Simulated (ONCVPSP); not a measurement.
**Pseudopotential generation for silicon: ONCV, PBE**

Task: generate the file, and judge it by its errors in other configurations, its logarithmic derivatives, its ghosts and its cutoff.

Program: ONCVPSP 4.0.1.1 (patched build). Reference atom: PBE, scalar-relativistic, spherical and spin-unpolarised. All values are calculated.

### Step 1. The atom and the settings

The settings as typed:

```json
{
 "element": "silicon (Si, Z = 14)",
 "type": "optimised norm-conserving Vanderbilt (ONCV)",
 "frozen core": "[Ne]",
 "valence charge": "4",
 "reference configuration": "3s2 3p2",
 "partial waves": "3s: rc 1.40 bohr, ncon 4, nbas 9, qcut 4.6 1/bohr, 2 projectors, debl 2.7 Ha; 3p: rc 2.10 bohr, ncon 4, nbas 9, qcut 3.6 1/bohr, 2 projectors, debl 1.3 Ha; d scattering state at 0.05 Ha: rc 1.85 bohr, ncon 4, nbas 8, qcut 4.6 1/bohr, 3 projectors, debl 2.8 Ha",
 "local potential": "polynomial inside 1.35 bohr (lpopt 5, dvloc0 0 Ha)",
 "core correction": "Teter function, fcfact 4, rcfact 1.6"
}
```

The outer shells as boxes (Hund's rule for the drawing; the calculation is spin-unpolarised):

```
[Ne] core
3s [↑↓]
3p [↑ ][↑ ][  ]
```

An earlier all-electron run gives the scale for the radii.

All-electron outer shells of the reference configuration (PBE, scalar-relativistic, ld1.x):

```
shell  level (eV)  outermost node (bohr)  outermost maximum (bohr)
   2s     -139.50                   0.15                      0.45
   2p      -95.56                      –                      0.39
   3s      -10.81                   0.72                      1.80
   3p       -4.08                   0.72                      2.17
```

### Step 2. Generation

Si.dat

```
# ATOM AND REFERENCE CONFIGURATION
# atsym  z   nc   nv     iexc    psfile
  Si 14.00    3    2        4      upf
#
#   n    l    f
    1    0    2.00
    2    0    2.00
    2    1    6.00
    3    0    2.00
    3    1    2.00
#
# PSEUDOPOTENTIAL AND OPTIMIZATION
# lmax
    2
#
#   l,   rc,      ep,       ncon, nbas, qcut
    0    1.40    0.00    4    9    4.60
    1    2.10    0.00    4    9    3.60
    2    1.85    0.05    4    8    4.60
#
# LOCAL POTENTIAL
# lloc, lpopt,  rc(5),   dvloc0
    4    5    1.35    0.00
#
# VANDERBILT-KLEINMAN-BYLANDER PROJECTORs
# l, nproj, debl
    0    2    2.70
    1    2    1.30
    2    3    2.80
#
# MODEL CORE CHARGE
# icmod, fcfact, rcfact
    3    4.00    1.60
#
# LOG DERIVATIVE ANALYSIS
# epsh1, epsh2, depsh
   -2.00    5.00    0.02
#
# OUTPUT GRID
# rlmax, drl
    6.00    0.01
#
# TEST CONFIGURATIONS
# ncnf
    4
# nvcnf
#   n    l    f
    2
    3    0    2.00
    3    1    1.00
#
    2
    3    0    2.00
    3    1    0.00
#
    2
    3    0    1.00
    3    1    0.00
#
    2
    3    0    1.00
    3    1    3.00
#
```

On the command line:

```sh
$ oncvpsp.x < Si.dat > Si.out
```

What the program wrote to Si.out (without the consistency checks and plot data):

```text
ONCVPSP  (Optimized Norm-Conservinng Vanderbilt PSeudopotential)
scalar-relativistic version 4.0.1.1, modified

#   n    l    f        energy (Ha)
    1    0    2.00    -6.5631993E+01
    2    0    2.00    -5.1265474E+00
    2    1    6.00    -3.5117357E+00
    3    0    2.00    -3.9736459E-01
    3    1    2.00    -1.4998149E-01

Reference configufation results
  iterations    26
  all-electron total energy (Ha)   -2.89836820D+02

Begin loop to  construct optimized pseudo wave functions
and semi-local pseudopoentials for all angular momenta

   Wellstate for l =  0  n =  5
     eigenvalue =   2.3026
     asymptotic potential =   2.8026
     half-point radius =  3.5512

Calculating optimized projector #   1

 for l=   0

    Fraction of norm inside rc  0.168717
    Optimizing pswf for qcut=   4.61 a_B^-1,  ecut=  10.63 Ha
    Residual kinetic energy error=  3.75D-04 Ha

    Energy error per electron        Cutoff
         Ha          eV             Ha
         0.01000     0.27211        4.98
         0.00100     0.02721        7.72
         0.00010     0.00272       79.11
         0.00001     0.00027      122.98

Calculating optimized projector #   2

 for l=   0

    Fraction of norm inside rc  0.095622
    Optimizing pswf for qcut=   4.61 a_B^-1,  ecut=  10.63 Ha
    Residual kinetic energy error=  1.41D-02 Ha

    Energy error per electron        Cutoff
         Ha          eV             Ha
         0.01000     0.27211       16.01
         0.00100     0.02721      136.50
         0.00010     0.00272      160.70
         0.00001     0.00027      207.72

   Wellstate for l =  1  n =  4
     eigenvalue =   1.1500
     asymptotic potential =   1.6500
     half-point radius =  3.3539

Calculating optimized projector #   1

 for l=   1

    Fraction of norm inside rc  0.319306
    Optimizing pswf for qcut=   3.61 a_B^-1,  ecut=   6.50 Ha
    Residual kinetic energy error=  7.22D-05 Ha

    Energy error per electron        Cutoff
         Ha          eV             Ha
         0.01000     0.27211        2.05
         0.00100     0.02721        3.09
         0.00010     0.00272        4.54
         0.00001     0.00027       37.39

Calculating optimized projector #   2

 for l=   1

    Fraction of norm inside rc  0.284227
    Optimizing pswf for qcut=   3.61 a_B^-1,  ecut=   6.50 Ha
    Residual kinetic energy error=  7.78D-04 Ha

    Energy error per electron        Cutoff
         Ha          eV             Ha
         0.01000     0.27211        3.78
         0.00100     0.02721        6.21
         0.00010     0.00272        8.95
         0.00001     0.00027       38.69

   Wellstate for l =  2  n =  3
     eigenvalue =   0.0500
     asymptotic potential =   0.5500
     half-point radius = 23.9486

   Wellstate for l =  2  n =  5
     eigenvalue =   2.8500
     asymptotic potential =   3.3500
     half-point radius =  3.5736

   Wellstate for l =  2  n =  6
     eigenvalue =   5.6500
     asymptotic potential =   6.1500
     half-point radius =  3.2560

Calculating optimized projector #   1

 for l=   2

    Fraction of norm inside rc  0.009765
    Optimizing pswf for qcut=   4.61 a_B^-1,  ecut=  10.62 Ha
    Residual kinetic energy error=  5.16D-05 Ha

    Energy error per electron        Cutoff
         Ha          eV             Ha
         0.01000     0.27211        1.32
         0.00100     0.02721        4.90
         0.00010     0.00272        9.33
         0.00001     0.00027       32.63

Calculating optimized projector #   2

 for l=   2

    Fraction of norm inside rc  0.169755
    Optimizing pswf for qcut=   4.61 a_B^-1,  ecut=  10.62 Ha
    Residual kinetic energy error=  5.76D-02 Ha

    Energy error per electron        Cutoff
         Ha          eV             Ha
         0.01000     0.27211       14.82
         0.00100     0.02721       47.67
         0.00010     0.00272       83.30
         0.00001     0.00027       93.17

Calculating optimized projector #   3

 for l=   2

    Fraction of norm inside rc  0.169073
    Optimizing pswf for qcut=   4.61 a_B^-1,  ecut=  10.62 Ha
    Residual kinetic energy error=  3.92D-01 Ha

    Energy error per electron        Cutoff
         Ha          eV             Ha
         0.01000     0.27211       19.47
         0.00100     0.02721       50.36
         0.00010     0.00272      109.00
         0.00001     0.00027      125.27

Construct Vanderbilt / Kleinmman-Bylander projectors

B matrix Hermiticity error, ll=   0
   1   2   -1.0996E-04

  Orthonormal projector coefficients  1.7931E+01  3.3662E+00

B matrix Hermiticity error, ll=   1
   1   2    5.4908E-05

  Orthonormal projector coefficients  3.3182E+00  3.0569E-01

B matrix Hermiticity error, ll=   2
   1   2   -1.1607E-05
   1   3   -6.5281E-06
   2   3    1.0863E-04

  Orthonormal projector coefficients -4.5495E+00  4.2790E+00 -2.4246E+00

Model core correction analysis
  based on d2Exc/dn_idn_j

d2excae - all-electron derivatives

   -3.640456D-02   -2.812840D-02
   -2.812867D-02   -2.725833D-02

d2excps - pseudofunction derivatives with no core correction

   -3.916022D-02   -2.943568D-02
   -2.943834D-02   -2.775786D-02

rms 2nd derivative error    1.678347E-03

rmatch, rhocmatch    1.1982    0.6675

Teter function model core charge with specified parameters

d2excps - pseudofunction derivatives with core correction

   -3.320535D-02   -2.651311D-02
   -2.651370D-02   -2.644081D-02

rms 2nd derivative error    2.007522E-03

Pseudoatom total energy   -3.792877

Diagnostic tests using Vanderbilt-Kleinman-Bylander pseudopotentials
  1 or more projectors used as specified by nproj input data

   l    rcore       rmatch      e in        delta e   norm test  slope test

   0   1.4082179   1.4509745  -0.3973646   0.0000006   1.0000219   1.0000151
   0   1.4082179   1.4509745   2.3026354   0.0000183   1.0002824   1.0002824

   1   2.1024931   2.1663293  -0.1499815  -0.0000001   1.0000150   1.0002118
   1   2.1024931   2.1663293   1.1500185   0.0000002   1.0001118   1.0001118

   2   1.8542871   1.9105873   0.0500000   0.0000046   1.0000454   1.0000454
   2   1.8542871   1.9105873   2.8500000   0.0000146   1.0001088   1.0001088
   2   1.8542871   1.9105873   5.6500000   0.0000822   1.0002612   1.0002612

 Testing for bound ghosts
   n   l    E NL Schr. Eq   E Basis Diag.   E Cutoff

   1   0       -0.397364       -0.364341    174.41

   2   1       -0.149982       -0.141039     89.01

 Testing for highly-localized positive-energy ghosts
       l    <radius>/rc     E Basis Diag.   E Cutoff

       0        0.381242        3.739534    174.41  WARNING - GHOST(+)

Test configuration 0

   n   l     f        eae           eps        diff
   1   0  2.0000  -65.63199305
   2   0  2.0000   -5.12654738
   2   1  6.0000   -3.51173570
   3   0  2.0000   -0.39736459   -0.39736401    5.73D-07
   3   1  2.0000   -0.14998149   -0.14998161   -1.23D-07

    Total energies and differences
      AE_ref= -2.89836820D+02  AE_tst= -2.89836820D+02  dif=  0.00D+00
      PS_ref= -3.79287677D+00  PS_tst= -3.79287677D+00  dif=  2.22D-15
      PSP excitation error= -2.22D-15

Test configuration 1

   n   l     f        eae           eps        diff
   1   0  2.0000  -65.98789348
   2   0  2.0000   -5.47570426
   2   1  6.0000   -3.86146401
   3   0  2.0000   -0.69950321   -0.69962078   -1.18D-04
   3   1  1.0000   -0.42834919   -0.42835352   -4.33D-06

    Total energies and differences
      AE_ref= -2.89836820D+02  AE_tst= -2.89552380D+02  dif=  2.84D-01
      PS_ref= -3.79287677D+00  PS_tst= -3.50844816D+00  dif=  2.84D-01
      PSP excitation error=  1.17D-05

Test configuration 2

   n   l     f        eae           eps        diff
   1   0  2.0000  -66.43699071
   2   0  2.0000   -5.90942986
   2   1  6.0000   -4.29635628
   3   0  2.0000   -1.04868596   -1.05033902   -1.65D-03

    Total energies and differences
      AE_ref= -2.89836820D+02  AE_tst= -2.88964655D+02  dif=  8.72D-01
      PS_ref= -3.79287677D+00  PS_tst= -2.92023185D+00  dif=  8.73D-01
      PSP excitation error= -4.79D-04

Test configuration 3

   n   l     f        eae           eps        diff
   1   0  2.0000  -67.01663042
   2   0  2.0000   -6.46352154
   2   1  6.0000   -4.85157200
   3   0  1.0000   -1.45115744   -1.45847856   -7.32D-03

    Total energies and differences
      AE_ref= -2.89836820D+02  AE_tst= -2.87716225D+02  dif=  2.12D+00
      PS_ref= -3.79287677D+00  PS_tst= -1.66758249D+00  dif=  2.13D+00
      PSP excitation error= -4.70D-03

Test configuration 4

   n   l     f        eae           eps        diff
   1   0  2.0000  -65.69471830
   2   0  2.0000   -5.18736989
   2   1  6.0000   -3.57216206
   3   0  1.0000   -0.42488424   -0.42523421   -3.50D-04
   3   1  3.0000   -0.17157127   -0.17164019   -6.89D-05

    Total energies and differences
      AE_ref= -2.89836820D+02  AE_tst= -2.89586398D+02  dif=  2.50D-01
      PS_ref= -3.79287677D+00  PS_tst= -3.54230549D+00  dif=  2.51D-01
      PSP excitation error= -1.49D-04
```

Wall time 3.5 s (1 thread of Neoverse-V2, shared host).

All-electron and pseudo partial waves u(r) = r·R(r), from the program's wave files:

```csv
r (bohr),3p AE,3p PS,3s AE,3s PS
0.105,-0.1080,0.0042,0.1115,0.0176
0.210,-0.2216,0.0168,-0.1536,0.0370
0.315,-0.2589,0.0377,-0.3133,0.0625
0.420,-0.2318,0.0661,-0.3311,0.0977
0.525,-0.1650,0.1010,-0.2528,0.1418
0.630,-0.0781,0.1411,-0.1245,0.1935
0.735,0.0161,0.1853,0.0221,0.2537
0.840,0.1094,0.2325,0.1671,0.3218
0.945,0.1974,0.2817,0.2997,0.3921
1.050,0.2773,0.3313,0.4145,0.4596
1.155,0.3483,0.3797,0.5100,0.5247
1.260,0.4102,0.4254,0.5864,0.5885
1.365,0.4633,0.4678,0.6455,0.6455
1.470,0.5079,0.5064,0.6885,0.6885
1.575,0.5442,0.5409,0.7172,0.7171
1.680,0.5729,0.5701,0.7331,0.7331
1.785,0.5944,0.5931,0.7383,0.7383
1.890,0.6096,0.6092,0.7344,0.7344
1.995,0.6190,0.6190,0.7231,0.7230
2.100,0.6235,0.6235,0.7059,0.7058
2.205,0.6236,0.6236,0.6841,0.6840
2.310,0.6200,0.6200,0.6588,0.6588
2.415,0.6133,0.6133,0.6311,0.6311
2.520,0.6039,0.6039,0.6017,0.6017
2.625,0.5924,0.5924,0.5714,0.5713
2.730,0.5791,0.5791,0.5406,0.5406
```

Densities times 4π (e/bohr³); a dash where the program caps the true core:

```csv
r (bohr),pseudo valence,true core,model core
0.105,0.05913,–,2.645
0.315,0.1074,–,2.451
0.525,0.2199,–,2.103
0.735,0.3654,–,1.666
0.945,0.5221,3.329,1.215
1.155,0.6289,0.8801,0.8103
1.365,0.6821,0.2322,0.4905
1.575,0.6505,0.06242,0.2663
1.785,0.5629,0.01702,0.1274
1.995,0.4553,0.004708,0.0522
2.205,0.3524,0.001317,0.01745
2.415,0.2656,0.0003727,0.004314
2.625,0.1966,0.0001064,0.0005988
```

### Step 3. Transferability, from the output's test configurations

Energies count from the reference configuration 3s2 3p2; the error is all-electron less pseudo.

```tsv
valence configuration	charge	ΔE all-electron (eV)	error AE − PS (meV)
3s2 3p1	+1	7.740	+0.3
3s2 3p0	+2	23.733	-13
3s1 3p0	+3	57.704	-128
3s1 3p3	0	6.814	-4.1
```

### Step 4. Does it scatter like the atom?

Taken from the files of the generation run. The phase is arctan(r·R′/R) of the radial function R, unwrapped, with energies in Ha. A pole is an energy at which the radial function vanishes at the test radius. The pseudo phase is shifted by a multiple of π to meet the all-electron one at the reference energy. Levels narrower than the energy grid can be missing from the poles. The last column is the largest difference on the grid between −0.5 and +0.5 Ha.

| channel | radius (bohr) | reference (Ha) | poles AE | poles PS | window around the reference with phases within 0.05 rad (Ha) | largest difference near zero (rad) |
| --- | --- | --- | --- | --- | --- | --- |
| s | 1.43 | -0.40 | 4.45 | 3.58 | below 3.6 | 0.002 |
| p | 2.13 | -0.15 | 1.18 | 1.18 | below 2.7 | 0.000 |
| d | 1.88 | 0.05 | 2.08 | 2.08 | the whole range | 0.000 |

Phases (rad) along the scan:

```csv
E (Ha),s AE,s PS,p AE,p PS
-1.98,0.929,0.916,1.210,1.208
-1.62,0.802,0.793,1.139,1.138
-1.26,0.620,0.614,1.020,1.019
-0.90,0.356,0.354,0.779,0.778
-0.54,0.002,0.002,0.193,0.193
-0.18,-0.383,-0.384,-0.710,-0.710
0.18,-0.706,-0.707,-1.183,-1.183
0.54,-0.936,-0.938,-1.389,-1.389
0.90,-1.095,-1.097,-1.505,-1.505
1.26,-1.206,-1.207,-1.588,-1.588
1.62,-1.287,-1.288,-1.662,-1.663
1.98,-1.349,-1.349,-1.746,-1.748
2.34,-1.398,-1.398,-1.867,-1.875
2.70,-1.438,-1.439,-2.110,-2.154
3.06,-1.472,-1.476,-2.824,-3.084
3.42,-1.501,-1.522,-3.907,-4.106
3.78,-1.528,-4.388,-4.306,-4.411
4.14,-1.551,-4.644,-4.461,-4.539
4.50,-1.574,-4.675,-4.543,-4.614
4.86,-1.595,-4.697,-4.596,-4.670
```

### Step 5. Convergence and ghost test

Read off the output, the cutoffs (Ha) at which the residual kinetic energy of the hardest occupied pseudo-wave falls to 1 and 0.1 mHa per electron: 7.7 Ha and 79 Ha.

The program's own ghost test: no bound ghost flagged; GHOST(+) flagged for s at 101.8 eV.

Cutoff (Ha) at which the first wave of each channel reaches a given error (Ha per electron):

```csv
error,s,p,d
1.0e-02,5.0,2.0,1.3
3.2e-03,6.3,2.5,2.8
1.0e-03,7.7,3.1,4.9
3.2e-04,18.3,3.8,7.1
1.0e-04,79.1,4.5,9.3
3.2e-05,113.3,13.0,11.9
1.0e-05,123.0,37.4,32.6
```

### Step 6. Summary of results

```
                                                quantity                  value
  cutoffs for 1 and 0.1 mHa per electron, occupied waves       7.7 Ha and 79 Ha
                                            bound ghosts             none found
                                          GHOST(+) flags            s at 102 eV
                            largest test error (AE − PS)  -128 meV, for 3s1 3p0
largest phase difference near zero energy, channels read              0.002 rad
 rms error of d²Exc/dn², without and with the model core      1.68 and 2.01 mHa
```

What this shows: The worst unpolarised test, 3s1 3p0, is off by 128 meV on 57.7 eV; by total energies transferability rates as fair for so large an energy. That test lies far up in energy; among those under 40 eV, nearer to bonding, the largest error is 13 meV. By its cutoff, 7.7 Ha for the looser tolerance, it is soft on the atom. The tighter tolerance needs 79 Ha, and converged work needs a cutoff nearer that. At the looser tolerance the 3s wave is the slowest; 3p needs 3 Ha. The program's ghost test flags no bound state. Near zero energy the phases of the channels with partial waves agree within 0.002 rad. The program also flags highly localised states, GHOST(+) (s).
